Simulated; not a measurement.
**Hg2HBr: what a guessed cell relaxes into**

Aim: relax a trial structure of Hg2HBr and see where it ends.

Computed with an electronic-structure code (DFT PBE, scalar-relativistic, plane waves, PAW, unless a step's input says otherwise).

### 1 Starting point

Symmetry: R3m, No. 160, trigonal system. Conventional cell: a = 3.710 Å, b = 3.710 Å, c = 19.815 Å, α = 90.00°, β = 90.00°, γ = 120.00°. Hg (site symmetry 3m) is surrounded by 3 H at 2.53 Å and 3 Br at 2.90 Å. H (site symmetry 3m) is surrounded by 6 Hg at 2.53 Å. Br (site symmetry 3m) has 6 Hg at 2.90 Å as nearest neighbours.

Coordinates:

```
Hg H Br
1.0
     1.85502    1.07100    6.60514
    -1.85502    1.07100    6.60514
     0.00000   -2.14200    6.60514
Hg H Br
2 1 1
Direct
  0.40104 0.40104 0.40104
  0.59896 0.59896 0.59896
  0.00000 0.00000 0.00000
  0.83333 0.83333 0.83333
```

A structure generator made this guess: close-packed anion layers stacked AB|B, with sites between them filled layer by layer (R3m, No. 160). Its size is a rough estimate.

### 2 A first look at the guess

Input file input.yaml:

```yaml
crystal:
  lattice:
    - [1.85502214, 1.07099753, 6.60514066]
    - [-1.85502214, 1.07099753, 6.60514066]
    - [0.0, -2.14199507, 6.60514066]
  atoms:
    - { symbol: Hg, position: [0.40104491, 0.40104491, 0.40104491] }
    - { symbol: Hg, position: [0.59895509, 0.59895509, 0.59895509] }
    - { symbol: H, position: [0.0, 0.0, 0.0] }
    - { symbol: Br, position: [0.83333333, 0.83333333, 0.83333333] }
basis:
  ecutwfc: 420
kpoints:
  mp_grid: { grid: [6, 6, 6] }
hamiltonian:
  xc: pbe
scf:
  occupations: { method: gaussian, width: 0.1 }
  lower_state_search: "off"
output:
  forces: true
  stress: true
  eigenvalues: true
```

The run is started by

```sh
$ dft run input.yaml --threads 1 --pin off --max-ram 2560MiB --backend cpu --events-out ev --progress --plain --runs-dir out
```

The log of the run (excerpt; [...] marks lines left out):

```text
Warning: RAYON_NUM_THREADS=1 ignored (pool sized by the plan → 1); use --threads N
[...]
Pseudopotentials: kind: paw
Pseudopotential: Hg, paw, valence charge 20, recommended cutoff 420 eV (normal), Hg.paw
Pseudopotential: H, paw, valence charge 1, recommended cutoff 420 eV (normal), H.paw
Pseudopotential: Br, paw, valence charge 7, recommended cutoff 420 eV (normal), Br.paw
Functional definition: PBE
[...]
Crystal: 4 atoms, lattice volume = 78.736 Å³
Basis set: ecut = 420 eV, 1541 PW (Γ), FFT grids on a1−a3, a2−a3, a3, exchange–correlation on 50×50×96 points (8 copies of the dense FFT grid, shifted against one another)
Bands: 29, of which v1, the nominal top of the filled ones, is band 24 counted from 1 (23 counted from 0)
[...]
SCF converged after 7 iterations
Free energy (F): -30424.431277 eV
[...]
E sigma→0 (E₀):  -30424.428100 eV
Entropy (-TS):   -0.006354 eV (-1.589 meV/atom)
Fermi energy:    10.682154 eV
[...]
--- Forces (eV/Å), atoms counted from 1 ---
  atom   1  Hg     0.00000000     0.00000000    -1.18383631
  atom   2  Hg     0.00000000    -0.00000000     1.20617614
  atom   3  H     -0.00000000    -0.00000000     0.04950949
  atom   4  Br     0.00000000     0.00000000    -0.07184498
[...]
--- Stress (GPa, compression-positive) ---
        5.179582       0.000000       0.000000
        0.000000       5.179582      -0.000000
        0.000000      -0.000000       6.756419
  P = ⅓ Tr σ = 5.7052 GPa (57.052 kbar)
--- Band table (eV; the first three rows and the last of 32) ---
[...]
```

Run time: 11 s. Hardware: 1 thread of Arm Neoverse N1, shared host; peak memory 0.32 GiB.

The probe gives pressure 5.7 GPa, largest force 1.21 eV/Å, gap on this mesh none (metal). A guess like this is first relaxed loosely on the coarse mesh.

### 3 Rough relaxation on the coarse mesh

Changes to input.yaml since step 2:

```diff
@@ -23 +23,6 @@
   eigenvalues: true
+relax:
+  adjacent_minimum: "off"
+  f_tol: 0.04
+  max_steps: 70
+  cell: { stress_tol: 0.4 }
```

The run is started by

```sh
$ dft run input.yaml --threads 1 --pin off --max-ram 2560MiB --backend cpu --events-out ev --progress --plain --runs-dir out
```

The log of the run:

```text
Warning: RAYON_NUM_THREADS=1 ignored (pool sized by the plan → 1); use --threads N
basis.fft_grid_basis auto: the FFT boxes are laid along the combinations [[1, 0, -1], [0, 1, -1], [0, 0, 1]] of the cell's own vectors, 3.710, 3.710 and 6.944 Å long. The dense box has 25×25×48 points. Along the cell's own vectors, as sized, it would have 48×48×48, 3.69 times as many. Of the 6 symmetry operations that the crystal satisfies within crystal.symmetry.tolerance (time reversal apart; of a slab, those that keep its plane) the dense box along the cell's own vectors carries 6, and the one as laid loses 4 of those. basis.fft_grid_basis: typed keeps the cell's own vectors: state it where this run's energies or levels are differenced outside the engine with another run's, or held beside a run that keeps those vectors.
Engine: dft, aarch64-unknown-linux-gnu
Pseudopotentials: kind: paw
Pseudopotential: Hg, paw, valence charge 20, recommended cutoff 420 eV (normal), Hg.paw
Pseudopotential: H, paw, valence charge 1, recommended cutoff 420 eV (normal), H.paw
Pseudopotential: Br, paw, valence charge 7, recommended cutoff 420 eV (normal), Br.paw
Functional definition: PBE
  parameter kappa = 0.804
  parameter beta = 0.06672455060314922
  exchange = pbe_x(kappa = kappa, mu = beta*pi^2/3)
  correlation = pbe_c(beta = beta)
Crystal: 4 atoms, lattice volume = 78.736 Å³
Basis set: ecut = 420 eV, 1541 PW (Γ), FFT grids on a1−a3, a2−a3, a3, exchange–correlation on 50×50×96 points (8 copies of the dense FFT grid, shifted against one another)
Bands: 29, of which v1, the nominal top of the filled ones, is band 24 counted from 1 (23 counted from 0)
Symmetry: 6 space group operations
Space group: R3m (ITA 160), of the structure as read, at distance tolerance 4.3e-5 Å
k-points: 32 of 216 (time reversal used)
Non-local potential: Hg, projectors of the file, l = 0: 3, l = 1: 2, l = 2: 2, l = 3: 1
Non-local potential: H, projectors of the file, l = 0: 2, l = 1: 1
Non-local potential: Br, projectors of the file, l = 0: 2, l = 1: 2, l = 2: 2
PAW form: soft (Blöchl's): semilocal exchange-correlation on the pseudo side does not see the compensation charge
PAW one-centre angular grid: Hg, 590 points (default); XC on 64 Gauss nodes
PAW one-centre angular grid: H, 110 points (default); XC on 64 Gauss nodes
PAW one-centre angular grid: Br, 110 points (default); XC on 64 Gauss nodes
Initial density: superposition of atomic densities (neutral atoms: chi_scale 0, normalization atom), corrected by the library's trained network
Initial wavefunctions: pseudopotential atomic-orbital guess
Functional: x = pbe(κ = 0.804, μ = 0.2195149727645171), c = pbe(β = 0.06672455060314922)
SCF iter   1: F=—  HF=-30424.433617 eV  |F-HF|=—  |Δ(HF+E_count)|=         —  Δρ=3.98e-3  dr2=1.64e-2  ethr=1.77e-3  ⟨swp⟩=6.0  Hψ=3752  notcnv=0
preconditioner: auto → Resta (q_TF=auto, 2.512 Å⁻¹)  ε∞=6.2  [insulator: Δε(μ)=0.172 eV  Ē_g=10.407 eV  σ=0.100 eV  W_gap=0.74  n_scr=22 (ndim 8)  ℏωp=23.7 eV  f_vac=0.007  D(μ)=1.24/eV (n_scr^D=2)  ε∞_Penn≈6.2]
SCF iter   2: F=—  HF=-30424.431868 eV  |F-HF|=—  |Δ(HF+E_count)|=   1.75e-3  Δρ=1.71e-3  dr2=3.15e-3  ethr=3.42e-5  ⟨swp⟩=2.1  Hψ=1625  notcnv=0
SCF iter   3: F=—  HF=-30424.431250 eV  |F-HF|=—  |Δ(HF+E_count)|=   6.19e-4  Δρ=3.72e-4  dr2=1.03e-4  ethr=6.56e-6  ⟨swp⟩=2.0  Hψ=1062  notcnv=0
SCF iter   4: F=—  HF=-30424.431269 eV  |F-HF|=—  |Δ(HF+E_count)|=   1.95e-5  Δρ=1.22e-4  dr2=1.49e-5  ethr=2.16e-7  ⟨swp⟩=2.0  Hψ=1410  notcnv=0
SCF iter   5: F=—  HF=-30424.431276 eV  |F-HF|=—  |Δ(HF+E_count)|=   7.29e-6  Δρ=3.33e-5  dr2=1.06e-6  ethr=3.11e-8  ⟨swp⟩=2.4  Hψ=1426  notcnv=0
SCF iter   6: F=—  HF=-30424.431277 eV  |F-HF|=—  |Δ(HF+E_count)|=   3.90e-7  Δρ=1.10e-5  dr2=1.48e-7  ethr=2.08e-10  ⟨swp⟩=8.5  Hψ=4689  notcnv=0
SCF iter   7: F=-30424.431277 eV  HF=-30424.431277 eV  |F-HF|=8.99e-9  |Δ(HF+E_count)|=   4.85e-8  Δρ=3.45e-6  dr2=1.10e-8  ethr=2.08e-10  ⟨swp⟩=4.1  Hψ=3077  notcnv=0
SCF 1 converged in 7 iterations: F = -30424.431277 eV  dr2 = 1.10e-8
relax step   1: F+E_penalty+E_count = -30424.43127691 eV  Δ(F+E_penalty+E_count) = +0.000e0 eV  max|allowed force component| = 1.206e0 eV/Å  Δτ_max = 0.0000 Å  P = +5.705 GPa  Ω = 78.736 Å³  (7 SCF iters, dr2 threshold 1.00e-7 eV, accepted)
Crystal: 4 atoms, lattice volume = 83.612 Å³
Basis set: ecut = 420 eV, 1655 PW (Γ), FFT grids on a1−a3, a2−a3, a3, exchange–correlation on 50×50×96 points (8 copies of the dense FFT grid, shifted against one another)
Initial density: handed on by an earlier stage of this run
Initial wavefunctions: those handed on with the density
iter 1 solved again at ethr=2.98e-4 eV; its pass at ethr=3.10e-3 eV (dr2=1.43e-1 eV) is discarded
SCF iter   1: F=—  HF=-30424.806685 eV  |F-HF|=—  |Δ(HF+E_count)|=         —  Δρ=1.13e-2  dr2=1.43e-1  ethr=2.98e-4  ⟨swp⟩=1.5  Hψ=4806  notcnv=0
preconditioner: auto → LDOS  [metal: Δε(μ)=0.116 eV  Ē_g=10.182 eV  σ=0.100 eV  W_gap=0.49  n_scr=28 (ndim 8)  ℏωp=23.0 eV  f_vac=0.022  D(μ)=1.85/eV (n_scr^D=10)  β→1.0]
SCF iter   2: F=—  HF=-30424.774600 eV  |F-HF|=—  |Δ(HF+E_count)|=   3.21e-2  Δρ=2.83e-3  dr2=2.31e-2  ethr=2.98e-4  ⟨swp⟩=2.2  Hψ=1101  notcnv=0
SCF iter   3: F=—  HF=-30424.772895 eV  |F-HF|=—  |Δ(HF+E_count)|=   1.70e-3  Δρ=2.65e-3  dr2=9.98e-3  ethr=4.80e-5  ⟨swp⟩=2.1  Hψ=1646  notcnv=0  defer=2
SCF iter   4: F=—  HF=-30424.769961 eV  |F-HF|=—  |Δ(HF+E_count)|=   2.93e-3  Δρ=6.12e-4  dr2=6.83e-4  ethr=2.08e-5  ⟨swp⟩=2.1  Hψ=1416  notcnv=0  defer=3
SCF iter   5: F=—  HF=-30424.769814 eV  |F-HF|=—  |Δ(HF+E_count)|=   1.46e-4  Δρ=1.05e-4  dr2=1.20e-5  ethr=1.42e-6  ⟨swp⟩=2.0  Hψ=1386  notcnv=0  defer=3
SCF iter   6: F=—  HF=-30424.769799 eV  |F-HF|=—  |Δ(HF+E_count)|=   1.52e-5  Δρ=2.57e-5  dr2=4.48e-7  ethr=2.51e-8  ⟨swp⟩=2.1  Hψ=1414  notcnv=0  defer=4
SCF iter   7: F=-30424.769799 eV  HF=-30424.769799 eV  |F-HF|=6.34e-9  |Δ(HF+E_count)|=   4.38e-8  Δρ=6.19e-6  dr2=2.90e-8  ethr=8.33e-10  ⟨swp⟩=8.2  Hψ=4063  notcnv=0
SCF 2 converged in 7 iterations: F = -30424.769799 eV  dr2 = 2.90e-8
relax step   2: F+E_penalty+E_count = -30424.76979902 eV  Δ(F+E_penalty+E_count) = -3.385e-1 eV  max|allowed force component| = 1.520e-1 eV/Å  Δτ_max = 0.1949 Å  P = +0.943 GPa  Ω = 83.612 Å³  energy of the carried Pulay correction = -1.656e-3 eV  (7 SCF iters, dr2 threshold 4.00e-7 eV, accepted)
Crystal: 4 atoms, lattice volume = 85.553 Å³
Basis set: ecut = 420 eV, 1713 PW (Γ), FFT grids on a1−a3, a2−a3, a3, exchange–correlation on 50×50×96 points (8 copies of the dense FFT grid, shifted against one another)
iter 1 solved again at ethr=2.03e-5 eV; its pass at ethr=3.10e-3 eV (dr2=9.73e-3 eV) is discarded
SCF iter   1: F=—  HF=-30424.836225 eV  |F-HF|=—  |Δ(HF+E_count)|=         —  Δρ=3.65e-3  dr2=1.02e-2  ethr=2.03e-5  ⟨swp⟩=3.2  Hψ=5644  notcnv=0
preconditioner: auto → LDOS  [metal: Δε(μ)=0.029 eV  Ē_g=10.108 eV  σ=0.100 eV  W_gap=0.16  n_scr=28 (ndim 8)  ℏωp=22.7 eV  f_vac=0.028  D(μ)=2.57/eV (n_scr^D=22)  β→1.0]
SCF iter   2: F=—  HF=-30424.834350 eV  |F-HF|=—  |Δ(HF+E_count)|=   1.88e-3  Δρ=1.17e-3  dr2=2.60e-3  ethr=2.03e-5  ⟨swp⟩=2.1  Hψ=1389  notcnv=0
SCF iter   3: F=—  HF=-30424.834027 eV  |F-HF|=—  |Δ(HF+E_count)|=   3.23e-4  Δρ=9.01e-4  dr2=1.12e-3  ethr=5.42e-6  ⟨swp⟩=2.0  Hψ=1621  notcnv=0
SCF iter   4: F=—  HF=-30424.833728 eV  |F-HF|=—  |Δ(HF+E_count)|=   2.99e-4  Δρ=2.10e-4  dr2=8.01e-5  ethr=2.33e-6  ⟨swp⟩=2.0  Hψ=1394  notcnv=0
SCF iter   5: F=—  HF=-30424.833719 eV  |F-HF|=—  |Δ(HF+E_count)|=   9.08e-6  Δρ=7.40e-5  dr2=4.78e-6  ethr=1.67e-7  ⟨swp⟩=2.0  Hψ=1403  notcnv=0
SCF iter   6: F=-30424.833717 eV  HF=-30424.833717 eV  |F-HF|=1.15e-7  |Δ(HF+E_count)|=   1.28e-6  Δρ=1.81e-5  dr2=3.44e-7  ethr=8.33e-10  ⟨swp⟩=5.0  Hψ=4758  notcnv=0
SCF 3 converged in 6 iterations: F = -30424.833717 eV  dr2 = 3.44e-7
relax step   3: F+E_penalty+E_count = -30424.83371736 eV  Δ(F+E_penalty+E_count) = -6.392e-2 eV  max|allowed force component| = 1.632e-1 eV/Å  Δτ_max = 0.0633 Å  P = +0.124 GPa  Ω = 85.553 Å³  energy of the carried Pulay correction = -2.288e-3 eV  (6 SCF iters, dr2 threshold 4.00e-7 eV, accepted)
[... from here on, the SCF cycles and remarks between the steps are left out ...]
relax step   4: F+E_penalty+E_count = -30424.91518879 eV  Δ(F+E_penalty+E_count) = -8.147e-2 eV  max|allowed force component| = 2.434e-1 eV/Å  Δτ_max = 0.1951 Å  P = -0.033 GPa  Ω = 86.093 Å³  energy of the carried Pulay correction = -2.461e-3 eV  (8 SCF iters, dr2 threshold 4.00e-7 eV, accepted)
relax step   5: F+E_penalty+E_count = -30424.97263168 eV  Δ(F+E_penalty+E_count) = -5.744e-2 eV  max|allowed force component| = 2.291e-1 eV/Å  Δτ_max = 0.1954 Å  P = -0.423 GPa  Ω = 86.663 Å³  energy of the carried Pulay correction = -2.643e-3 eV  (7 SCF iters, dr2 threshold 4.00e-7 eV, accepted)
relax step   6: F+E_penalty+E_count = -30425.03675589 eV  Δ(F+E_penalty+E_count) = -6.412e-2 eV  max|allowed force component| = 2.797e-1 eV/Å  Δτ_max = 0.1927 Å  P = -0.399 GPa  Ω = 86.263 Å³  energy of the carried Pulay correction = -2.516e-3 eV  (8 SCF iters, dr2 threshold 4.00e-7 eV, accepted)
relax step   7: F+E_penalty+E_count = -30425.12002122 eV  Δ(F+E_penalty+E_count) = -8.327e-2 eV  max|allowed force component| = 2.302e-1 eV/Å  Δτ_max = 0.1952 Å  P = -0.067 GPa  Ω = 85.232 Å³  energy of the carried Pulay correction = -2.185e-3 eV  (8 SCF iters, dr2 threshold 4.00e-7 eV, accepted)
relax step   8: F+E_penalty+E_count = -30425.19625870 eV  Δ(F+E_penalty+E_count) = -7.624e-2 eV  max|allowed force component| = 1.698e-1 eV/Å  Δτ_max = 0.1256 Å  P = +0.301 GPa  Ω = 84.272 Å³  energy of the carried Pulay correction = -1.873e-3 eV  (7 SCF iters, dr2 threshold 4.00e-7 eV, accepted)
relax step   9: F+E_penalty+E_count = -30425.22953028 eV  Δ(F+E_penalty+E_count) = -3.327e-2 eV  max|allowed force component| = 1.919e-1 eV/Å  Δτ_max = 0.1753 Å  P = +1.877 GPa  Ω = 83.871 Å³  energy of the carried Pulay correction = -1.742e-3 eV  (7 SCF iters, dr2 threshold 4.00e-7 eV, accepted)
relax step  10: F+E_penalty+E_count = -30425.22866583 eV  Δ(F+E_penalty+E_count) = +8.645e-4 eV  max|allowed force component| = 4.177e-1 eV/Å  Δτ_max = 0.0307 Å  P = -1.228 GPa  Ω = 90.339 Å³  energy of the carried Pulay correction = -3.785e-3 eV  (7 SCF iters, dr2 threshold 4.00e-7 eV, accepted)
relax step  11: F+E_penalty+E_count = -30425.25405819 eV  Δ(F+E_penalty+E_count) = -2.539e-2 eV  max|allowed force component| = 1.555e-1 eV/Å  Δτ_max = 0.0674 Å  P = -0.037 GPa  Ω = 89.175 Å³  energy of the carried Pulay correction = -3.429e-3 eV  (7 SCF iters, dr2 threshold 4.00e-7 eV, accepted)
relax step  12: F+E_penalty+E_count = -30425.26050243 eV  Δ(F+E_penalty+E_count) = -6.444e-3 eV  max|allowed force component| = 1.490e-2 eV/Å  Δτ_max = 0.0458 Å  P = +0.086 GPa  Ω = 89.090 Å³  energy of the carried Pulay correction = -3.402e-3 eV  (6 SCF iters, dr2 threshold 4.00e-7 eV, accepted)
Basis set: ecut = 420 eV, 1729 PW (Γ), FFT grids on a1−a3, a2−a3, a3, exchange–correlation on 50×50×108 points (8 copies of the dense FFT grid, shifted against one another)
Initial wavefunctions: pseudopotential atomic-orbital guess (no wavefunctions were taken with the density)
iter 1 solved again at ethr=1.80e-7 eV; its pass at ethr=3.10e-3 eV (dr2=8.65e-5 eV) is discarded
SCF iter   1: F=—  HF=-30425.259579 eV  |F-HF|=—  |Δ(HF+E_count)|=         —  Δρ=7.86e-4  dr2=2.39e-5  ethr=1.80e-7  ⟨swp⟩=4.2  Hψ=6630  notcnv=0
preconditioner: auto → LDOS  [metal: Δε(μ)=0.099 eV  Ē_g=10.391 eV  σ=0.100 eV  W_gap=0.42  n_scr=28 (ndim 8)  ℏωp=22.3 eV  f_vac=0.049  D(μ)=0.93/eV (n_scr^D=2)  β→1.0]
SCF iter   2: F=—  HF=-30425.267475 eV  |F-HF|=—  |Δ(HF+E_count)|=   7.90e-3  Δρ=7.27e-5  dr2=1.01e-5  ethr=4.97e-8  ⟨swp⟩=2.0  Hψ=1442  notcnv=0
SCF iter   3: F=—  HF=-30425.267473 eV  |F-HF|=—  |Δ(HF+E_count)|=   2.05e-6  Δρ=4.21e-5  dr2=2.02e-6  ethr=2.10e-8  ⟨swp⟩=2.0  Hψ=1411  notcnv=0
SCF iter   4: F=—  HF=-30425.267487 eV  |F-HF|=—  |Δ(HF+E_count)|=   1.36e-5  Δρ=8.52e-6  dr2=7.88e-8  ethr=4.20e-9  ⟨swp⟩=2.0  Hψ=1409  notcnv=0
SCF iter   5: F=—  HF=-30425.267487 eV  |F-HF|=—  |Δ(HF+E_count)|=   1.37e-7  Δρ=3.45e-6  dr2=1.71e-8  ethr=1.64e-10  ⟨swp⟩=2.0  Hψ=1441  notcnv=0
SCF iter   6: F=-30425.267487 eV  HF=-30425.267487 eV  |F-HF|=1.36e-9  |Δ(HF+E_count)|=   5.06e-9  Δρ=1.39e-6  dr2=2.38e-9  ethr=5.33e-12  ⟨swp⟩=3.7  Hψ=3743  notcnv=0
SCF 13 converged in 6 iterations: F = -30425.267487 eV  dr2 = 2.38e-9
relax step  13: F+E_penalty+E_count = -30425.26748690 eV  Δ(F+E_penalty+E_count) = -6.984e-3 eV  max|allowed force component| = 1.507e-2 eV/Å  Δτ_max = 0.0000 Å  P = +0.199 GPa  Ω = 89.090 Å³  stress off target by 2.94e-1 GPa  SCF on the basis re-selected at this cell (its energy is not comparable with the rows above)  (6 SCF iters)
basis re-selected at this cell: Δ(F+E_penalty+E_count) = -6.984e-3 eV, ΔP = +0.113 GPa vs the last step (what re-selecting the basis moved, of the pressure what is left beyond the Pulay correction that the steps carried, after the strain that the cell walked since its last selection, with what the two solves' SCF thresholds leave and, on support functions, any second-order correction that the steps lacked; it is no measure of the basis error at this ecutwfc). The dense FFT grid was sized anew with the basis: this SCF ran on 25×25×54 points, the steps before it on 25×25×48, so part of this shift can come from that change (see relax.cell in the input reference). This SCF's stress stands 2.94e-1 GPa from its target on what of the cell is left free (relax.cell.stress_tol is 4.00e-1 GPa) and its largest allowed force component is 1.51e-2 eV/Å (relax.f_tol is 4.00e-2 eV/Å): within both
SCF converged after 6 iterations
Free energy (F): -30425.267487 eV
Harris-Foulkes:  -30425.267487 eV  (|F-HF|=1.36e-9)
Internal energy: -30425.262847 eV  (E = F + TS)
E sigma→0 (E₀):  -30425.265167 eV
Entropy (-TS):   -0.004640 eV (-1.160 meV/atom)
Fermi energy:    8.146856 eV
--- Per-component energies (eV) ---
  E_band       = -994.165454
  E_kinetic    = 1350.911604
  E_local      = -7572.045312  (includes V_loc(G=0)·N_el)
  E_nonlocal   = 217.656059
  E_hartree    = 3270.826778
  E_xc         = -711.934499
  E_vxc        = -636.631654  (∫ρ·V_xc dr)
  E_paw        = -22136.484491  (= ΣΔE_a)
  E_vpaw       = -895.708969  (= ΣTr[D̂ρ^β])
  E_aug_tail   = 0.000849  (compensation charges beyond the density's cutoff)
  E_ewald      = -4844.193835
  E_smearing   = -0.004640  (= −TS)
  E_closure    = 0.000000  (closes the sum)
  Σ components = -30425.267487   (vs F -30425.267487, Δ=0.00e0)
--- Forces (eV/Å), atoms counted from 1 ---
  atom   1  Hg     0.00000000     0.00000000    -0.01499320
  atom   2  Hg     0.00000000     0.00000000    -0.00899665
  atom   3  H      0.00000000    -0.00000000     0.00889697
  atom   4  Br     0.00000000    -0.00000000     0.01506801
  max |Σ_I F_I| component: 2.49e-5 eV/Å
--- Stress (GPa, compression-positive) ---
        0.151775       0.000000       0.000000
        0.000000       0.151775      -0.000000
        0.000000      -0.000000       0.293625
  P = ⅓ Tr σ = 0.1991 GPa (1.991 kbar)
--- Band table (eV; the first three rows and the last of 32) ---
  k-point 0: bands = ["-106.1243", "-105.8935", "-54.5717", "-54.5717", "-54.5695", "-54.3589", "-54.3589", "-54.3490", "-6.3861", "0.5281", "1.4493", "1.5426", "1.5426", "1.7632", "1.7632", "2.3419", "2.3500", "2.3500", "2.6051", "2.6051", "3.5367", "7.5891", "7.5891", "7.8589", "11.0735", "13.7203", "15.9887", "16.9128", "16.9128"]
  k-point 1: bands = ["-106.1243", "-105.8935", "-54.5726", "-54.5719", "-54.5694", "-54.3597", "-54.3592", "-54.3490", "-6.2706", "0.8065", "1.4548", "1.5789", "1.6191", "1.7668", "1.8789", "2.1345", "2.3283", "2.3443", "2.6276", "2.7108", "3.8869", "6.6601", "7.4266", "8.0494", "11.5501", "12.8071", "14.6611", "15.7426", "16.2938"]
  k-point 2: bands = ["-106.1243", "-105.8935", "-54.5745", "-54.5724", "-54.5692", "-54.3611", "-54.3596", "-54.3490", "-6.0242", "1.0387", "1.4491", "1.5340", "1.6037", "1.8980", "2.1369", "2.2273", "2.4309", "2.5390", "2.6224", "3.0590", "4.4830", "5.8335", "7.1212", "7.7860", "9.6548", "11.7196", "13.8083", "14.2536", "15.8180"]
  k-point 31: bands = ["-106.1243", "-105.8935", "-54.5717", "-54.5717", "-54.5695", "-54.3590", "-54.3590", "-54.3490", "-6.3824", "0.4212", "1.3354", "1.5413", "1.5413", "1.7598", "1.7598", "2.3172", "2.3503", "2.3503", "2.6119", "2.6119", "4.5862", "6.2984", "7.5833", "7.5833", "12.1006", "14.0980", "15.3986", "16.7451", "16.7451"]
--- Relaxed structure (12 steps of the walk, 12 accepted, 1 SCFs on fresh bases) ---
  F+E_penalty+E_count = -30425.26748690 eV   max|allowed force component| = 1.507e-2 eV/Å   (the final SCF, on the basis selected at the relaxed cell)
  cell:  # Å, volume = 89.0898 Å³
    - [1.8584858323903843, 1.0729972937368726, 7.445926809379473]
    - [-1.8584858323903843, 1.0729972937368726, 7.445926809379473]
    - [3.0251807523017868e-33, -2.145994593110209, 7.445926808567229]
  atoms:
    - { symbol: Hg, position: [0.3572313358916924, 0.3572313358916924, 0.35723133589169226] }
    - { symbol: Hg, position: [0.5924255611003686, 0.5924255611003686, 0.5924255611003684] }
    - { symbol: H, position: [0.04388724190971804, 0.04388724190971804, 0.04388724190971801] }
    - { symbol: Br, position: [0.8397891910982217, 0.8397891910982217, 0.8397891910982216] }
```

Wall time 2.8 min (1 thread of Arm Neoverse N1, shared host); peak memory 0.4 GiB.

Relaxation path:

| step | energy from step 1 (eV/cell) | largest force component (eV/Å) | pressure (GPa) | volume (Å³) |
| --- | --- | --- | --- | --- |
| 1 | 0.0000 | 1.2062 | 5.71 | 78.74 |
| 2 | -0.3385 | 0.1520 | 0.94 | 83.61 |
| 3 | -0.4024 | 0.1632 | 0.12 | 85.55 |
| 4 | -0.4839 | 0.2434 | -0.03 | 86.09 |
| 5 | -0.5414 | 0.2291 | -0.42 | 86.66 |
| 6 | -0.6055 | 0.2797 | -0.40 | 86.26 |
| 7 | -0.6887 | 0.2302 | -0.07 | 85.23 |
| 8 | -0.7650 | 0.1698 | 0.30 | 84.27 |
| 9 | -0.7983 | 0.1919 | 1.88 | 83.87 |
| 10 | -0.7974 | 0.4177 | -1.23 | 90.34 |
| 11 | -0.8228 | 0.1555 | -0.04 | 89.18 |
| 12 | -0.8292 | 0.0149 | 0.09 | 89.09 |
| 13 | -0.8362 | 0.0151 | 0.20 | 89.09 |

Step 1 is the start. Step 13 repeats the geometry before it on a plane-wave basis chosen anew for that cell, so its energy need not be comparable with the rows above. The walk judges its steps with a correction for the finite basis (Pulay term) that this column leaves out, so accepted steps can climb here and lower ones be refused.

Lengths and angles in the start's conventional setting:

|  | before | after | change |
| --- | --- | --- | --- |
| a (Å) | 3.710 | 3.717 | +0.2 % |
| b (Å) | 3.710 | 3.717 | +0.2 % |
| c (Å) | 19.815 | 22.338 | +12.7 % |
| volume (Å³/atom) | 19.68 | 22.27 | +13.2 % |
| shortest distance (Å) | 2.528 | 2.192 | -13.3 % |
| space group (0.01 Å) | R3m | R3m | same |

The end holds layers, chains or molecules that no bond joins, and this functional has no dispersion term, so the space between them comes out too large.

The run keeps the 6 symmetry operations of the start, so it could not have lowered the symmetry.

(Continued in part 2 of 2.)
